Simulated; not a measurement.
# Li3Zn (Pm-3m): a series of runs

Aim: see how the results for Li3Zn move with the level of theory and the settings. Levels: PBE, PBEsol, RPBE, revPBE, BLYP. Tasks: relaxation of cell and atoms.

All numbers are computed with an electronic-structure code; they aren't measurements. Logs are shortened: lines on timing, memory, paths and dates and some standing lists are left out, and cuts for length are marked.

## Step 1: The structure

The structure is cubic, space group Pm-3m (No. 221). The conventional cell has a = 4.055 Å, b = 4.055 Å, c = 4.055 Å, α = 90.00°, β = 90.00°, γ = 90.00°. Li (site symmetry 4/mmm) has 8 Li at 2.87 Å and 4 Zn at 2.87 Å as nearest neighbours. Around Zn (site symmetry m-3m) lie 12 Li at 2.87 Å.

The cell was built by a generator and needn't be a form met in nature.

## Step 2: Relaxation of cell and atoms, PBE

input.yaml reads:

```yaml
crystal:
  lattice:
    - [4.05496, 0.0, 0.0]
    - [0.0, 4.05496, 0.0]
    - [0.0, 0.0, 4.05496]
  atoms:
    - { symbol: Li, position: [0.5, 0.0, 0.0] }
    - { symbol: Li, position: [0.0, 0.5, 0.0] }
    - { symbol: Li, position: [0.0, 0.0, 0.5] }
    - { symbol: Zn, position: [0.5, 0.5, 0.5] }
hamiltonian:
  xc: pbe
  pseudopotentials: { kind: paw }
kpoints:
  mp_grid: { grid: [5, 5, 5] }
scf:
  occupations: { method: fermi_dirac, width: 0.05 }
output:
  forces: true
  stress: true
  eigenvalues: true
relax:
  f_tol: 0.01
  max_steps: 40
  cell: { stress_tol: 0.05 }
```

Potentials or basis: built-in PAW.

On the command line:

```bash
> dft run input.yaml --threads 2 --pin off --max-ram 5632MiB --backend cpu --events-out ev --progress --plain --runs-dir out
```

Log:

```text
Warning: RAYON_NUM_THREADS=2 ignored (pool sized by the plan → 2); use --threads N
Engine: dft, aarch64-unknown-linux-gnu
Pseudopotentials: kind: paw
Pseudopotential: Li, paw, valence charge 3, recommended cutoff 420 eV (normal), Li.paw
Pseudopotential: Zn, paw, valence charge 12, recommended cutoff 420 eV (normal), Zn.paw
Functional definition: PBE
  parameter kappa = 0.804
  parameter beta = 0.06672455060314922
  exchange = pbe_x(kappa = kappa, mu = beta*pi^2/3)
  correlation = pbe_c(beta = beta)
Crystal: 4 atoms, lattice volume = 66.674 Å³
Basis set: ecut = 420 eV, 1309 PW (Γ), exchange–correlation on 60×60×60 points (8 copies of the dense FFT grid, shifted against one another)
Bands: 15, of which v1, the nominal top of the filled ones, is band 11 counted from 1 (10 counted from 0)
Symmetry: 48 space group operations
Space group: Pm-3m (ITA 221), of the structure as read, at distance tolerance 4.1e-5 Å
k-points: 10 of 125
Non-local potential: Li, projectors of the file, l = 0: 3, l = 1: 2, l = 2: 1
Non-local potential: Zn, projectors of the file, l = 0: 2, l = 1: 2, l = 2: 3, l = 3: 1
PAW form: soft (Blöchl's): semilocal exchange-correlation on the pseudo side does not see the compensation charge
PAW one-centre angular grid: Li, 110 points (default); XC on 64 Gauss nodes
PAW one-centre angular grid: Zn, 590 points (default); XC on 64 Gauss nodes
Initial density: superposition of atomic densities (neutral atoms: chi_scale 0, normalization atom), corrected by the library's trained network
Initial wavefunctions: pseudopotential atomic-orbital guess
Functional: x = pbe(κ = 0.804, μ = 0.2195149727645171), c = pbe(β = 0.06672455060314922)
SCF iter   1: F=—  HF=-3933.484297 eV  |F-HF|=—  |Δ(HF+E_count)|=         —  Δρ=1.71e-3  dr2=4.02e-3  ethr=1.77e-3  ⟨swp⟩=4.6  Hψ=725  notcnv=0
preconditioner: auto → Resta (q_TF=auto, 2.250 Å⁻¹)  ε∞=4.9  [insulator: Δε(μ)=0.242 eV  Ē_g=8.873 eV  σ=0.050 eV  W_gap=0.81  n_scr=18 (ndim 8)  ℏωp=17.6 eV  f_vac=0.000  D(μ)=0.90/eV (n_scr^D=6)  ε∞_Penn≈4.9]
SCF iter   2: F=—  HF=-3933.483351 eV  |F-HF|=—  |Δ(HF+E_count)|=   9.46e-4  Δρ=1.40e-3  dr2=1.64e-3  ethr=1.92e-5  ⟨swp⟩=2.1  Hψ=278  notcnv=0
SCF iter   3: F=—  HF=-3933.483277 eV  |F-HF|=—  |Δ(HF+E_count)|=   7.43e-5  Δρ=8.42e-4  dr2=5.03e-4  ethr=7.80e-6  ⟨swp⟩=2.0  Hψ=206  notcnv=0  defer=1
SCF iter   4: F=—  HF=-3933.483093 eV  |F-HF|=—  |Δ(HF+E_count)|=   1.84e-4  Δρ=2.12e-4  dr2=2.72e-5  ethr=2.39e-6  ⟨swp⟩=2.0  Hψ=199  notcnv=0  defer=1
SCF iter   5: F=—  HF=-3933.483090 eV  |F-HF|=—  |Δ(HF+E_count)|=   3.16e-6  Δρ=3.35e-5  dr2=1.02e-6  ethr=1.30e-7  ⟨swp⟩=2.0  Hψ=201  notcnv=0  defer=1
SCF iter   6: F=-3933.483090 eV  HF=-3933.483090 eV  |F-HF|=2.86e-9  |Δ(HF+E_count)|=   2.06e-7  Δρ=2.95e-6  dr2=2.90e-9  ethr=4.76e-10  ⟨swp⟩=3.2  Hψ=534  notcnv=0
SCF 1 converged in 6 iterations: F = -3933.483090 eV  dr2 = 2.90e-9
relax step   1: F+E_penalty+E_count = -3933.48309004 eV  Δ(F+E_penalty+E_count) = +0.000e0 eV  max|allowed force component| = 1.688e-28 eV/Å  Δτ_max = 0.0000 Å  P = +0.133 GPa  Ω = 66.674 Å³  (6 SCF iters, dr2 threshold 1.00e-7 eV, accepted)
Crystal: 4 atoms, lattice volume = 67.018 Å³
Basis set: ecut = 420 eV, 1357 PW (Γ), exchange–correlation on 60×60×60 points (8 copies of the dense FFT grid, shifted against one another)
Initial density: handed on by an earlier stage of this run
Initial wavefunctions: those handed on with the density
iter 1 solved again at ethr=5.38e-7 eV; its pass at ethr=3.10e-3 eV (dr2=1.13e-4 eV) is discarded
SCF iter   1: F=—  HF=-3933.483243 eV  |F-HF|=—  |Δ(HF+E_count)|=         —  Δρ=3.34e-4  dr2=1.06e-4  ethr=5.38e-7  ⟨swp⟩=2.2  Hψ=914  notcnv=0
preconditioner: auto → Resta (q_TF=auto, 2.249 Å⁻¹)  ε∞=4.9  [insulator: Δε(μ)=0.240 eV  Ē_g=8.871 eV  σ=0.050 eV  W_gap=0.81  n_scr=18 (ndim 8)  ℏωp=17.6 eV  f_vac=0.000  D(μ)=0.85/eV (n_scr^D=0)  ε∞_Penn≈4.9]
SCF iter   2: F=—  HF=-3933.483215 eV  |F-HF|=—  |Δ(HF+E_count)|=   2.76e-5  Δρ=1.26e-4  dr2=7.86e-6  ethr=5.06e-7  ⟨swp⟩=2.0  Hψ=210  notcnv=0
SCF iter   3: F=—  HF=-3933.483214 eV  |F-HF|=—  |Δ(HF+E_count)|=   1.08e-6  Δρ=6.19e-5  dr2=5.76e-6  ethr=3.74e-8  ⟨swp⟩=2.0  Hψ=200  notcnv=0
SCF iter   4: F=—  HF=-3933.483212 eV  |F-HF|=—  |Δ(HF+E_count)|=   1.82e-6  Δρ=2.12e-5  dr2=6.92e-7  ethr=2.74e-8  ⟨swp⟩=2.4  Hψ=219  notcnv=0
SCF iter   5: F=—  HF=-3933.483212 eV  |F-HF|=—  |Δ(HF+E_count)|=   1.60e-7  Δρ=5.90e-6  dr2=5.64e-8  ethr=3.30e-9  ⟨swp⟩=2.0  Hψ=205  notcnv=0
SCF iter   6: F=-3933.483212 eV  HF=-3933.483212 eV  |F-HF|=6.48e-10  |Δ(HF+E_count)|=   1.74e-8  Δρ=9.81e-7  dr2=1.10e-9  ethr=2.09e-10  ⟨swp⟩=3.9  Hψ=413  notcnv=0
SCF 2 converged in 6 iterations: F = -3933.483212 eV  dr2 = 1.10e-9
relax step   2: F+E_penalty+E_count = -3933.48321209 eV  Δ(F+E_penalty+E_count) = -1.221e-4 eV  max|allowed force component| = 6.804e-30 eV/Å  Δτ_max = 0.0000 Å  P = +0.015 GPa  Ω = 67.018 Å³  energy of the carried Pulay correction = -3.614e-5 eV  (6 SCF iters, dr2 threshold 4.39e-8 eV, accepted)
Initial wavefunctions: pseudopotential atomic-orbital guess (no wavefunctions were taken with the density)
iter 1 solved again at ethr=6.53e-7 eV; its pass at ethr=3.10e-3 eV (dr2=1.37e-4 eV) is discarded
SCF iter   1: F=—  HF=-3933.483140 eV  |F-HF|=—  |Δ(HF+E_count)|=         —  Δρ=1.36e-4  dr2=2.55e-7  ethr=6.53e-7  ⟨swp⟩=2.1  Hψ=1049  notcnv=0
eigensolver tolerance schedule: the retry pair's looser diagonalisation over-reported the residual by 537.96 of it (diagonalisation noise at 0.13 of the residual, at the tolerance the schedule requests for it); recorded, not acted on — ethr = c·dr2/N_el stays at c = 1.0e-1
preconditioner: auto → Resta (q_TF=auto, 2.249 Å⁻¹)  ε∞=4.9  [insulator: Δε(μ)=0.241 eV  Ē_g=8.858 eV  σ=0.050 eV  W_gap=0.81  n_scr=18 (ndim 8)  ℏωp=17.6 eV  f_vac=0.000  D(μ)=0.85/eV (n_scr^D=0)  ε∞_Penn≈4.9]
SCF iter   2: F=—  HF=-3933.483209 eV  |F-HF|=—  |Δ(HF+E_count)|=   6.90e-5  Δρ=6.86e-5  dr2=7.94e-8  ethr=1.21e-9  ⟨swp⟩=2.0  Hψ=259  notcnv=0
SCF iter   3: F=—  HF=-3933.483230 eV  |F-HF|=—  |Δ(HF+E_count)|=   2.09e-5  Δρ=1.24e-5  dr2=3.47e-8  ethr=3.78e-10  ⟨swp⟩=2.0  Hψ=224  notcnv=0
SCF iter   4: F=—  HF=-3933.483230 eV  |F-HF|=—  |Δ(HF+E_count)|=   2.68e-7  Δρ=8.38e-7  dr2=3.44e-10  ethr=1.65e-10  ⟨swp⟩=2.0  Hψ=200  notcnv=0
SCF iter   5: F=—  HF=-3933.483230 eV  |F-HF|=—  |Δ(HF+E_count)|=  7.41e-11  Δρ=3.81e-7  dr2=7.96e-11  ethr=1.00e-12  ⟨swp⟩=4.0  Hψ=501  notcnv=0
SCF iter   6: F=-3933.483230 eV  HF=-3933.483230 eV  |F-HF|=7.28e-12  |Δ(HF+E_count)|=  9.41e-11  Δρ=6.04e-8  dr2=6.41e-13  ethr=1.00e-12  ⟨swp⟩=3.9  Hψ=413  notcnv=0
SCF 3 converged in 6 iterations: F = -3933.483230 eV  dr2 = 6.41e-13
relax step   3: F+E_penalty+E_count = -3933.48323011 eV  Δ(F+E_penalty+E_count) = -1.802e-5 eV  max|allowed force component| = 4.651e-30 eV/Å  Δτ_max = 0.0000 Å  P = +0.016 GPa  Ω = 67.018 Å³  stress off target by 1.57e-2 GPa  SCF on the basis re-selected at this cell (its energy is not comparable with the rows above)  (6 SCF iters)
basis re-selected at this cell: Δ(F+E_penalty+E_count) = -1.802e-5 eV, ΔP = +0.000 GPa vs the last step (what re-selecting the basis moved, of the pressure what is left beyond the Pulay correction that the steps carried, after the strain that the cell walked since its last selection, with what the two solves' SCF thresholds leave and, on support functions, any second-order correction that the steps lacked; it is no measure of the basis error at this ecutwfc). This SCF's stress stands 1.57e-2 GPa from its target on what of the cell is left free (relax.cell.stress_tol is 5.00e-2 GPa) and its largest allowed force component is 4.65e-30 eV/Å (relax.f_tol is 1.00e-2 eV/Å): within both
SCF converged after 6 iterations
Free energy (F): -3933.483230 eV
Harris-Foulkes:  -3933.483230 eV  (|F-HF|=7.28e-12)
Internal energy: -3933.474817 eV  (E = F + TS)
E sigma→0 (E₀):  -3933.479024 eV
Entropy (-TS):   -0.008413 eV (-2.103 meV/atom)
Fermi energy:    3.715165 eV
--- Per-component energies (eV) ---
  E_band       = -283.736899
  E_kinetic    = 195.531840
  E_local      = -2420.926576  (includes V_loc(G=0)·N_el)
  E_nonlocal   = 510.273090
  E_hartree    = 976.046767
  E_xc         = -168.349162
  E_vxc        = -91.910996  (∫ρ·V_xc dr)
  E_paw        = -1887.281965  (= ΣΔE_a)
  E_vpaw       = -428.797677  (= ΣTr[D̂ρ^β])
  E_aug_tail   = -0.000144  (compensation charges beyond the density's cutoff)
  E_ewald      = -1138.768668
  E_smearing   = -0.008413  (= −TS)
  E_closure    = 0.000000  (closes the sum)
  Σ components = -3933.483230   (vs F -3933.483230, Δ=0.00e0)
--- Forces (eV/Å), atoms counted from 1 ---
  atom   1  Li     0.00000000     0.00000000     0.00000000
  atom   2  Li    -0.00000000     0.00000000     0.00000000
  atom   3  Li     0.00000000     0.00000000     0.00000000
  atom   4  Zn     0.00000000     0.00000000     0.00000000
  max |Σ_I F_I| component: 6.64e-30 eV/Å
--- Stress (GPa, compression-positive) ---
        0.015665       0.000000       0.000000
        0.000000       0.015665       0.000000
        0.000000       0.000000       0.015665
  P = ⅓ Tr σ = 0.0157 GPa (0.157 kbar)
--- Band table (eV; the first three rows and the last of 10) ---
  k-point 0: bands = ["-42.6277", "-42.5903", "-42.5903", "-3.4369", "-3.4369", "-3.3668", "-3.3668", "-3.3668", "-2.2446", "4.6951", "4.6951", "4.6951", "6.6681", "9.1029", "9.1029"]
  k-point 1: bands = ["-42.6245", "-42.5934", "-42.5903", "-3.4385", "-3.4161", "-3.3805", "-3.3805", "-3.3658", "-1.9879", "3.0683", "5.0799", "5.0799", "7.4534", "8.8957", "10.5632"]
  k-point 2: bands = ["-42.6171", "-42.6006", "-42.5902", "-3.4413", "-3.4023", "-3.4023", "-3.3886", "-3.3641", "-1.3415", "1.2994", "6.1741", "6.1741", "7.9341", "8.2294", "8.2294"]
  k-point 9: bands = ["-42.6047", "-42.6011", "-42.6011", "-3.4250", "-3.4218", "-3.4218", "-3.3332", "-3.3332", "0.7092", "2.9263", "2.9263", "3.1687", "4.0321", "7.4576", "7.4576"]
--- Relaxed structure (2 steps of the walk, 2 accepted, 1 SCFs on fresh bases) ---
  F+E_penalty+E_count = -3933.48323011 eV   max|allowed force component| = 4.651e-30 eV/Å   (the final SCF, on the basis selected at the relaxed cell)
  cell:  # Å, volume = 67.0185 Å³
    - [4.0619212312002375, -5.617295671129437e-35, 0.0]
    - [-5.617295671129437e-35, 4.0619212312002375, 0.0]
    - [0.0, 0.0, 4.0619212312002375]
  atoms:
    - { symbol: Li, position: [0.5, 1.7810871849419312e-35, -2.968478641569887e-36] }
    - { symbol: Li, position: [-8.410689484448008e-35, 0.5, 4.947464402616474e-36] }
    - { symbol: Li, position: [1.0587573821599259e-34, -2.9684786415698856e-35, 0.5] }
    - { symbol: Zn, position: [0.5, 0.5, 0.5] }
```

Run time: 2 s. Hardware: 2 threads of Arm Neoverse V1, shared host; peak memory 0.31 GiB.

What came out:

```
Free energy                            : -3933.4832 eV
Relaxed volume                         : 16.75 Å³/atom
Relaxed cell                           : a = 4.062 Å, b = 4.062 Å, c = 4.062 Å, α = 90.00°, β = 90.00°, γ = 90.00°
Space group after relaxing (to 0.05 Å) : Pm-3m (No. 221)
Energy gained by relaxing              : 0.0 meV/atom
Ionic steps                            : 3
Pressure after relaxing                : 0.0 GPa
Band gap on the k mesh                 : none (metal or under the smearing width)
```

Step by step:
```
step  energy change (eV)  largest force (eV/Å)  volume (Å³)
   1              0.0000                0.0000        66.67
   2             -0.0001                0.0000        67.02
   3             -0.0001                0.0000        67.02
```

Final structure:
```
CELL_PARAMETERS angstrom
4.06192 0.00000 0.00000
0.00000 4.06192 0.00000
0.00000 0.00000 4.06192
ATOMIC_POSITIONS crystal
Li 0.50000 0.00000 0.00000
Li 0.00000 0.50000 0.00000
Li 0.00000 0.00000 0.50000
Zn 0.50000 0.50000 0.50000
```

Levels at points of the mesh, in eV from the Fermi level:
| k point | band 8 | band 9 | band 10 | band 11 | band 12 | band 13 |
| --- | --- | --- | --- | --- | --- | --- |
| (0.00, 0.00, 0.00) | -7.08 | -5.96 | 0.98 | 0.98 | 0.98 | 2.95 |

Caveat: the plane-wave basis is chosen anew once the cell has moved, so the energies of steps on either side of that aren't comparable.

(Continued in part 2 of 2.)
